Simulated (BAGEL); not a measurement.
# C2H7BO (SMILES BCCO) at HF/3-21G (density fitting with qzvpp-jkfit)

Aim: the vertical ionisation energy of C2H7BO at HF/3-21G (density fitting with qzvpp-jkfit), from 2 runs. 

The calculation is run with BAGEL 1.2.2.

4 further runs of the same task are left out: 1 that didn't finish, 3 set aside as unsound or not needed.

### Step 1. The system as given

C2H7BO: 11 atoms, total charge 0, spin state singlet. As SMILES, `BCCO`. The shape is that of a PBE0-D4/def2-TZVP optimisation. This is one conformer, not always the lowest.

Bond lengths: B1–C2 1.550 Å, C2–C3 1.515 Å, C3–O4 1.413 Å, B1–H5 1.199 Å, B1–H6 1.197 Å, C2–H7 1.107 Å, C2–H8 1.099 Å, C3–H9 1.099 Å, C3–H10 1.092 Å, O4–H11 0.961 Å. Some angles: B1–C2–C3 117.8°, C2–C3–O4 113.7°, B1–C2–H7 102.7°, B1–C2–H8 111.0°, C3–C2–H7 108.9°, C3–C2–H8 111.5°, C2–B1–H5 121.5°, C2–B1–H6 120.0°, C2–C3–H9 109.9°, C2–C3–H10 109.9°.

### Step 2. The energy at HF/3-21G (density fitting with qzvpp-jkfit)

hf.json reads:

```json
{ "bagel": [

{
  "title": "molecule",
  "basis": "3-21g",
  "df_basis": "qzvpp-jkfit",
  "angstrom": true,
  "geometry": [
    { "atom": "B", "xyz": [   -0.067100,    1.412300,   -0.961500 ] },
    { "atom": "C", "xyz": [   -0.483700,    0.136000,   -0.186600 ] },
    { "atom": "C", "xyz": [    0.605900,   -0.653100,    0.511100 ] },
    { "atom": "O", "xyz": [    0.179500,   -1.915000,    0.983600 ] },
    { "atom": "H", "xyz": [    1.081700,    1.643200,   -1.217100 ] },
    { "atom": "H", "xyz": [   -0.904400,    2.167300,   -1.364600 ] },
    { "atom": "H", "xyz": [   -0.932400,   -0.494600,   -0.978100 ] },
    { "atom": "H", "xyz": [   -1.326500,    0.341600,    0.487500 ] },
    { "atom": "H", "xyz": [    1.033400,   -0.057000,    1.329800 ] },
    { "atom": "H", "xyz": [    1.419700,   -0.860500,   -0.187500 ] },
    { "atom": "H", "xyz": [   -0.540700,   -1.777200,    1.604000 ] }
  ]
},
{
  "title": "hf"
},
{
  "title": "print",
  "file": "orbitals.molden",
  "orbitals": true
}

]}
```

Started as:

```
$ BAGEL_NUM_THREADS=1 BAGEL hf.json > hf.out
```

Output:

```text
* using 1 threads per process

  ===============================================================
  ===============================================================

  *** Geometry ***

  { "atom" : "B", "xyz" : [     -0.126801,      2.668860,     -1.816972 ] },
  { "atom" : "C", "xyz" : [     -0.914061,      0.257003,     -0.352623 ] },
  { "atom" : "C", "xyz" : [      1.144985,     -1.234180,      0.965839 ] },
  { "atom" : "O", "xyz" : [      0.339206,     -3.618826,      1.858735 ] },
  { "atom" : "H", "xyz" : [      2.044117,      3.105198,     -2.299986 ] },
  { "atom" : "H", "xyz" : [     -1.709068,      4.095603,     -2.578720 ] },
  { "atom" : "H", "xyz" : [     -1.761981,     -0.934659,     -1.848341 ] },
  { "atom" : "H", "xyz" : [     -2.506722,      0.645530,      0.921241 ] },
  { "atom" : "H", "xyz" : [      1.952843,     -0.107714,      2.512958 ] },
  { "atom" : "H", "xyz" : [      2.682844,     -1.626109,     -0.354324 ] },
  { "atom" : "H", "xyz" : [     -1.021775,     -3.358421,      3.031121 ] },

  Number of auxiliary basis functions:      428

  Since a DF basis is specified, we compute 2- and 3-index integrals:
    o Being stored without compression. Storage requirement is 0.009 GB

  Number of basis functions:       50
  Number of electrons      :       32

    * METHOD: MOLECULE                             0.14

  *** RHF ***

  === Nuclear Repulsion ===
   114.4948925557

      * DIIS with orbital gradients will be used.

  === RHF iteration (3-21g) ===
      0       -178.21369979          0.02312331           0.02
      1       -178.30358330          0.01018102           0.02
      2       -178.32114578          0.00213674           0.02
      3       -178.32221756          0.00039564           0.02
      4       -178.32225886          0.00010104           0.02
      5       -178.32226295          0.00001547           0.02
      6       -178.32226307          0.00000384           0.02
      7       -178.32226308          0.00000106           0.02
      8       -178.32226308          0.00000023           0.02
      9       -178.32226308          0.00000008           0.02
     10       -178.32226308          0.00000004           0.02
     11       -178.32226308          0.00000001           0.02
     12       -178.32226308          0.00000000           0.02
    * SCF iteration converged.

    * Permanent dipole moment:
           (    0.416159,    -0.567071,    -0.216178) a.u.

    * METHOD: HF                                   0.35

    * METHOD: PRINT                                0.00

  ===============================================================
```

Run time: 0.69 s. Hardware: 1 thread of Intel Xeon 6975P-C (Granite Rapids), shared host.

### Step 3. The doublet cation at the same level

calc.json reads:

```json
{ "bagel": [

{
  "title": "molecule",
  "basis": "3-21g",
  "df_basis": "qzvpp-jkfit",
  "angstrom": true,
  "geometry": [
    { "atom": "B", "xyz": [      -0.067100,       1.412300,      -0.961500 ] },
    { "atom": "C", "xyz": [      -0.483700,       0.136000,      -0.186600 ] },
    { "atom": "C", "xyz": [       0.605900,      -0.653100,       0.511100 ] },
    { "atom": "O", "xyz": [       0.179500,      -1.915000,       0.983600 ] },
    { "atom": "H", "xyz": [       1.081700,       1.643200,      -1.217100 ] },
    { "atom": "H", "xyz": [      -0.904400,       2.167300,      -1.364600 ] },
    { "atom": "H", "xyz": [      -0.932400,      -0.494600,      -0.978100 ] },
    { "atom": "H", "xyz": [      -1.326500,       0.341600,       0.487500 ] },
    { "atom": "H", "xyz": [       1.033400,      -0.057000,       1.329800 ] },
    { "atom": "H", "xyz": [       1.419700,      -0.860500,      -0.187500 ] },
    { "atom": "H", "xyz": [      -0.540700,      -1.777200,       1.604000 ] }
  ]
},

{ "title": "uhf", "charge": 1, "nopen": 1 },

{ "title": "print", "file": "orbitals.molden", "orbitals": true }

]}
```

Started as:

```
$ BAGEL_NUM_THREADS=1 BAGEL calc.json > calc.out
```

Output:

```text
* using 1 threads per process

  ===============================================================
  ===============================================================

  *** Geometry ***

  { "atom" : "B", "xyz" : [     -0.126801,      2.668860,     -1.816972 ] },
  { "atom" : "C", "xyz" : [     -0.914061,      0.257003,     -0.352623 ] },
  { "atom" : "C", "xyz" : [      1.144985,     -1.234180,      0.965839 ] },
  { "atom" : "O", "xyz" : [      0.339206,     -3.618826,      1.858735 ] },
  { "atom" : "H", "xyz" : [      2.044117,      3.105198,     -2.299986 ] },
  { "atom" : "H", "xyz" : [     -1.709068,      4.095603,     -2.578720 ] },
  { "atom" : "H", "xyz" : [     -1.761981,     -0.934659,     -1.848341 ] },
  { "atom" : "H", "xyz" : [     -2.506722,      0.645530,      0.921241 ] },
  { "atom" : "H", "xyz" : [      1.952843,     -0.107714,      2.512958 ] },
  { "atom" : "H", "xyz" : [      2.682844,     -1.626109,     -0.354324 ] },
  { "atom" : "H", "xyz" : [     -1.021775,     -3.358421,      3.031121 ] },

  Number of auxiliary basis functions:      428

  Since a DF basis is specified, we compute 2- and 3-index integrals:
    o Being stored without compression. Storage requirement is 0.009 GB

  Number of basis functions:       50
  Number of electrons      :       32

    * METHOD: MOLECULE                             0.18

  *** Open-shell HF ***

  === Nuclear Repulsion ===
   114.4948925557

      * DIIS with orbital gradients will be used.

  === UHF iteration (3-21g) ===
      0       -177.79160781          0.04269166           0.05
      1       -177.87722849          0.03474647           0.04
      2       -177.91033505          0.02434503           0.04
      3       -177.94889546          0.00745614           0.04
      4       -177.96361562          0.00640179           0.04
      5       -177.97957969          0.00390241           0.04
      6       -177.98498813          0.00254823           0.03
      7       -177.98691597          0.00062940           0.04
      8       -177.98704199          0.00037461           0.04
      9       -177.98710292          0.00028595           0.04
     10       -177.98716108          0.00022468           0.04
     11       -177.98724288          0.00011144           0.03
     12       -177.98726006          0.00005741           0.04
     13       -177.98726474          0.00002804           0.03
     14       -177.98726559          0.00001479           0.03
     15       -177.98726576          0.00000819           0.03
     16       -177.98726580          0.00000358           0.04
     17       -177.98726580          0.00000186           0.04
     18       -177.98726580          0.00000141           0.04
     19       -177.98726580          0.00000121           0.05
     20       -177.98726581          0.00000099           0.04
     21       -177.98726581          0.00000065           0.04
     22       -177.98726581          0.00000049           0.04
     23       -177.98726581          0.00000032           0.05
     24       -177.98726581          0.00000013           0.04
     25       -177.98726581          0.00000005           0.05
     26       -177.98726581          0.00000003           0.05
     27       -177.98726581          0.00000002           0.04
     28       -177.98726581          0.00000001           0.04
     29       -177.98726581          0.00000001           0.04
     30       -177.98726581          0.00000001           0.04
    * SCF iteration converged.

    * S^2 (UHF) is 0.7586

    * Permanent dipole moment:
           (    0.250613,     0.886348,    -1.257463) a.u.

    * METHOD: UHF                                  1.36

    * METHOD: PRINT                                0.00

  ===============================================================
```

It took 1.7 s on 1 thread of Intel Xeon 6975P-C (Granite Rapids), shared host.

### Step 4. Summary of results

At HF/3-21G (density fitting with qzvpp-jkfit):

| quantity | value |
| --- | --- |
| singlet C2H7BO: total energy | -178.32226 Eh |
| singlet C2H7BO: dipole moment | 1.87 D |
| singlet C2H7BO: HOMO energy | -11.48 eV |
| singlet C2H7BO: LUMO energy | 2.59 eV |
| singlet C2H7BO: HOMO–LUMO gap | 14.07 eV |
| doublet cation: total energy | -177.98727 Eh |
| doublet cation: ⟨S²⟩ | 0.759 |
| vertical ionisation energy (to the doublet cation) | 9.116 eV |

In words: The vertical ionisation energy comes to 9.12 eV (210 kcal/mol). The negative HOMO energy of the first species, 11.48 eV, lies 2.37 eV above that difference.
